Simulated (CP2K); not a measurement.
**CH6O2S2Si (SMILES OC[SiH](O)SS): IPEA1-xTB**

Aim: the vertical electron affinity of CH6O2S2Si at IPEA1-xTB, from 2 runs. 

The calculation is run with CP2K 2026.2.

3 further runs of the same task are left out: 1 that didn't finish, 2 set aside as unsound or not needed.

### Step 1. Starting point

CH6O2S2Si has 12 atoms, charge 0, and is taken as a singlet. As SMILES, `OC[SiH](O)SS`. The shape comes from a force field and isn't a relaxed structure. This is one conformer, not always the lowest.

Bond lengths: O1–C2 1.377 Å, C2–Si3 1.855 Å, Si3–O4 1.653 Å, Si3–S5 2.157 Å, S5–S6 2.041 Å, O1–H7 1.018 Å, C2–H8 1.117 Å, C2–H9 1.072 Å, Si3–H10 1.498 Å, O4–H11 1.045 Å, S6–H12 1.367 Å. Some angles: O1–C2–Si3 116.2°, C2–Si3–O4 116.2°, C2–Si3–S5 108.4°, O4–Si3–S5 105.2°, Si3–S5–S6 100.6°, O1–C2–H8 109.7°, O1–C2–H9 105.6°, Si3–C2–H8 108.0°, Si3–C2–H9 106.9°, C2–O1–H7 108.3°.

### Step 2. Energy and forces at IPEA1-xTB

The input, qs.inp:

```
&FORCE_EVAL
 METHOD QUICKSTEP
 &DFT
  &QS
   METHOD XTB
   EPS_DEFAULT 1.0E-10
   &XTB
    GFN_TYPE TBLITE
    &TBLITE
     METHOD IPEA1
    &END TBLITE
    CHECK_ATOMIC_CHARGES F
   &END XTB
  &END QS
  &POISSON
   PERIODIC NONE
   POISSON_SOLVER ANALYTIC
  &END POISSON
  &SCF
   SCF_GUESS ATOMIC
   EPS_SCF 1.0E-06
   MAX_SCF 150
   ADDED_MOS 2
   &DIAGONALIZATION
    ALGORITHM STANDARD
   &END DIAGONALIZATION
   &MIXING
    METHOD DIRECT_P_MIXING
    ALPHA 0.4
   &END MIXING
   &SMEAR ON
    METHOD FERMI_DIRAC
    ELECTRONIC_TEMPERATURE [K] 300
   &END SMEAR
  &END SCF
  &PRINT
   &MOMENTS
    PERIODIC F
    REFERENCE COM
    MAX_MOMENT 1
   &END MOMENTS
   &MO ON
    ENERGIES T
    OCCUPATION_NUMBERS T
    NDIGITS 6
    &EACH
     QS_SCF 0
    &END EACH
    ADD_LAST NUMERIC
   &END MO
   &HIRSHFELD OFF
   &END HIRSHFELD
  &END PRINT
 &END DFT
 &SUBSYS
  &CELL
   ABC 21.2 19.6 20.1
   PERIODIC NONE
  &END CELL
  &COORD
   O     -2.181100     0.053600    -0.214800
   C     -1.060900    -0.638200    -0.619600
   Si     0.422700    -0.515100     0.486500
   O      0.218400    -1.031700     2.043200
   S      0.982800     1.561800     0.648400
   S      1.776300     1.882000    -1.204100
   H     -2.000100     1.049400    -0.326600
   H     -0.759300    -0.302600    -1.641400
   H     -1.350900    -1.670100    -0.637500
   H      1.609100    -1.269900    -0.028600
   H     -0.632000    -0.626400     2.495900
   H      3.052000     1.452000    -0.967400
  &END COORD
  &TOPOLOGY
   &CENTER_COORDINATES
   &END CENTER_COORDINATES
  &END TOPOLOGY
 &END SUBSYS
 &PRINT
  &FORCES ON
  &END FORCES
 &END PRINT
&END FORCE_EVAL
&GLOBAL
 PROJECT qs
 RUN_TYPE ENERGY_FORCE
 PRINT_LEVEL MEDIUM
&END GLOBAL
```

Launch:

```bash
$ OMP_NUM_THREADS=1 cp2k.psmp qs.inp > qs.out
```

The program printed:

```text
CP2K| version string:                                       CP2K version 2026.2
[...]
 GLOBAL| Method name                                                        CP2K
[...]
 GLOBAL| Run type                                                   ENERGY_FORCE
[...]
                             - Atoms:                                         12
[...]
                             - Spherical basis functions:                     54
[...]
 Number of electrons:                                                         38
[...]
  *** SCF run converged in    18 steps ***
[...]
  Fermi energy:                                                -0.29943509684550
[...]
 TB_DIPOLE| Moment [Debye]          0.30730333      -0.25083682      -0.14255195
 TB_DIPOLE| Derivative [a.u.]       0.00000000       0.00000000       0.00000000
[...]
 ENERGY| Total FORCE_EVAL ( QS ) energy [hartree]            -24.776662992868726
 FORCES| Atomic forces [hartree/bohr]
 FORCES|   Atom     x               y               z               |f|
 FORCES|      1 -2.24257073E-02  7.15207626E-02  1.08862654E-02   7.57406272E-02
 FORCES|      2  2.84027657E-02 -4.22297033E-03 -3.08598743E-02   4.21530832E-02
 FORCES|      3  5.52373661E-02  1.56132802E-03  5.07924103E-02   7.50564674E-02
 FORCES|      4 -6.81562458E-02  4.84510873E-02 -1.35633263E-02   8.47156746E-02
 FORCES|      5 -5.03950764E-03 -1.35770707E-02  1.04743115E-02   1.78730156E-02
 FORCES|      6  2.87545609E-02 -7.88604980E-03 -7.99241132E-03   3.08689681E-02
 FORCES|      7 -1.07059443E-02 -4.48453078E-02  8.46057614E-03   4.68753690E-02
 FORCES|      8 -8.71069005E-03 -1.31084327E-02 -8.20321430E-04   1.57600779E-02
 FORCES|      9 -1.12961030E-02 -2.12648161E-02 -1.50345608E-02   2.83871867E-02
 FORCES|     10 -2.23651698E-02  1.14339520E-02  1.07536578E-02   2.73235656E-02
 FORCES|     11  6.28352849E-02 -3.69336200E-02 -1.91779607E-02   7.53668328E-02
 FORCES|     12 -2.65306098E-02  8.87113753E-03 -3.91876624E-03   2.82476029E-02
 FORCES| Sum    -1.66533454E-16  9.71445147E-17 -2.77555756E-17
[...]
```

It took 0.99 s on 1 thread of Intel Xeon Platinum 8375C at 2.90GHz (Ice Lake), shared host; peak memory 0.19 GiB.

### Step 3. The doublet anion

The input, qs.inp:

```
&GLOBAL
   PROJECT_NAME qs
   RUN_TYPE ENERGY_FORCE
   PRINT_LEVEL MEDIUM
&END GLOBAL

&FORCE_EVAL
   METHOD QS
   &DFT
      CHARGE -1
      MULTIPLICITY 2
      UKS T
      &QS
         METHOD XTB
         EPS_DEFAULT 1.0E-10
         &XTB
            GFN_TYPE TBLITE
            &TBLITE
               METHOD IPEA1
            &END TBLITE
            CHECK_ATOMIC_CHARGES F
         &END XTB
      &END QS
      ! cluster boundary conditions
      &POISSON
         PERIODIC NONE
         POISSON_SOLVER ANALYTIC
      &END POISSON
      ! SCF settings
      &SCF
         SCF_GUESS ATOMIC
         EPS_SCF 1.0E-06
         MAX_SCF 150
         ADDED_MOS 8
         &DIAGONALIZATION
            ALGORITHM STANDARD
         &END DIAGONALIZATION
         &MIXING
            METHOD DIRECT_P_MIXING
            ALPHA 0.4
         &END MIXING
         &SMEAR ON
            METHOD FERMI_DIRAC
            ELECTRONIC_TEMPERATURE [K] 300
         &END SMEAR
      &END SCF
      &PRINT
         &MOMENTS
            PERIODIC F
            REFERENCE COM
            MAX_MOMENT 1
         &END MOMENTS
         &MO ON
            ENERGIES T
            OCCUPATION_NUMBERS T
            NDIGITS 6
            &EACH
               QS_SCF 0
            &END EACH
            ADD_LAST NUMERIC
         &END MO
         &HIRSHFELD OFF
         &END HIRSHFELD
      &END PRINT
   &END DFT
   ! atoms, cell and kinds
   &SUBSYS
      ! vacuum box
      &CELL
         ABC [angstrom] 21.2 19.6 20.1
         PERIODIC NONE
      &END CELL
      &COORD
         O     -2.181100     0.053600    -0.214800
         C     -1.060900    -0.638200    -0.619600
         Si     0.422700    -0.515100     0.486500
         O      0.218400    -1.031700     2.043200
         S      0.982800     1.561800     0.648400
         S      1.776300     1.882000    -1.204100
         H     -2.000100     1.049400    -0.326600
         H     -0.759300    -0.302600    -1.641400
         H     -1.350900    -1.670100    -0.637500
         H      1.609100    -1.269900    -0.028600
         H     -0.632000    -0.626400     2.495900
         H      3.052000     1.452000    -0.967400
      &END COORD
      &TOPOLOGY
         &CENTER_COORDINATES
         &END CENTER_COORDINATES
      &END TOPOLOGY
   &END SUBSYS
   ! extra output
   &PRINT
      &FORCES ON
      &END FORCES
   &END PRINT
&END FORCE_EVAL
```

Launch:

```bash
$ OMP_NUM_THREADS=1 cp2k.psmp qs.inp > qs.out
```

The program printed:

```text
CP2K| version string:                                       CP2K version 2026.2
[...]
 GLOBAL| Method name                                                        CP2K
[...]
 GLOBAL| Run type                                                   ENERGY_FORCE
[...]
                             - Atoms:                                         12
[...]
                             - Spherical basis functions:                     54
[...]
 Number of electrons:                                                         20
[...]
  *** SCF run converged in    21 steps ***
[...]
  Fermi energy:                                                -0.09899408443979
[...]
 TB_DIPOLE| Moment [Debye]         -1.23140111      -0.52231131      -0.15824734
 TB_DIPOLE| Derivative [a.u.]       0.00000000       0.00000000       0.00000000
[...]
 ENERGY| Total FORCE_EVAL ( QS ) energy [hartree]            -24.960179118724831
 FORCES| Atomic forces [hartree/bohr]
 FORCES|   Atom     x               y               z               |f|
 FORCES|      1 -2.53481163E-02  7.14823469E-02  8.81106945E-03   7.63537023E-02
 FORCES|      2  3.07211170E-02 -4.85093955E-03 -3.47697300E-02   4.66503244E-02
 FORCES|      3  5.98832931E-02  2.01930306E-02  6.50680698E-02   9.07062345E-02
 FORCES|      4 -6.74389274E-02  3.59600552E-02 -4.28068593E-03   7.65471016E-02
 FORCES|      5 -3.50798026E-02 -4.40954880E-02  6.15911439E-02   8.34773839E-02
 FORCES|      6  5.94505332E-02  1.30033673E-02 -7.65251244E-02   9.77729416E-02
 FORCES|      7 -9.30669184E-03 -4.60434933E-02  9.62544262E-03   4.79506719E-02
 FORCES|      8 -1.02409736E-02 -1.26075834E-02 -2.60524871E-03   1.64504109E-02
 FORCES|      9 -1.12827805E-02 -2.01880614E-02 -1.49554607E-02   2.75413283E-02
 FORCES|     10 -2.54685004E-02  1.46347371E-02  7.23583054E-03   3.02518972E-02
 FORCES|     11  5.97811178E-02 -3.54734144E-02 -1.63967222E-02   7.14212690E-02
 FORCES|     12 -2.56702685E-02  7.98544301E-03 -2.79858447E-03   2.70289115E-02
 FORCES| Sum    -1.45716772E-16  3.46944695E-17  1.42247325E-16
[...]
```

Run time: 1.2 s. Hardware: 1 thread of Intel Xeon Platinum 8375C at 2.90GHz (Ice Lake), shared host; peak memory 0.19 GiB.

### Step 4. Summary of results

At IPEA1-xTB:

```
                                                    quantity         value
                             singlet CH6O2S2Si: total energy  -24.77666 Eh
singlet CH6O2S2Si: dipole moment (from atomic charges alone)        0.42 D
                              singlet CH6O2S2Si: HOMO energy     -10.51 eV
                              singlet CH6O2S2Si: LUMO energy      -7.27 eV
                            singlet CH6O2S2Si: HOMO–LUMO gap       3.24 eV
                 singlet CH6O2S2Si: largest force on an atom    4.356 eV/Å
                                 doublet anion: total energy  -24.96018 Eh
           doublet anion: HOMO energy (highest over α and β)      -2.81 eV
            doublet anion: LUMO energy (lowest over α and β)      -2.58 eV
                     doublet anion: largest force on an atom    5.028 eV/Å
           vertical electron affinity (to the doublet anion)      4.994 eV
```

In words: At fixed nuclei the extra electron is bound by 4.99 eV (115 kcal/mol). The largest force (singlet CH6O2S2Si) is 4.36 eV/Å: the shape isn't a stationary point for this species at this level. No empirical shift is applied, and without it xTB methods put this difference several eV too high. The dipole (singlet CH6O2S2Si) comes from point charges on the atoms alone, without atomic dipoles, so it is partial.
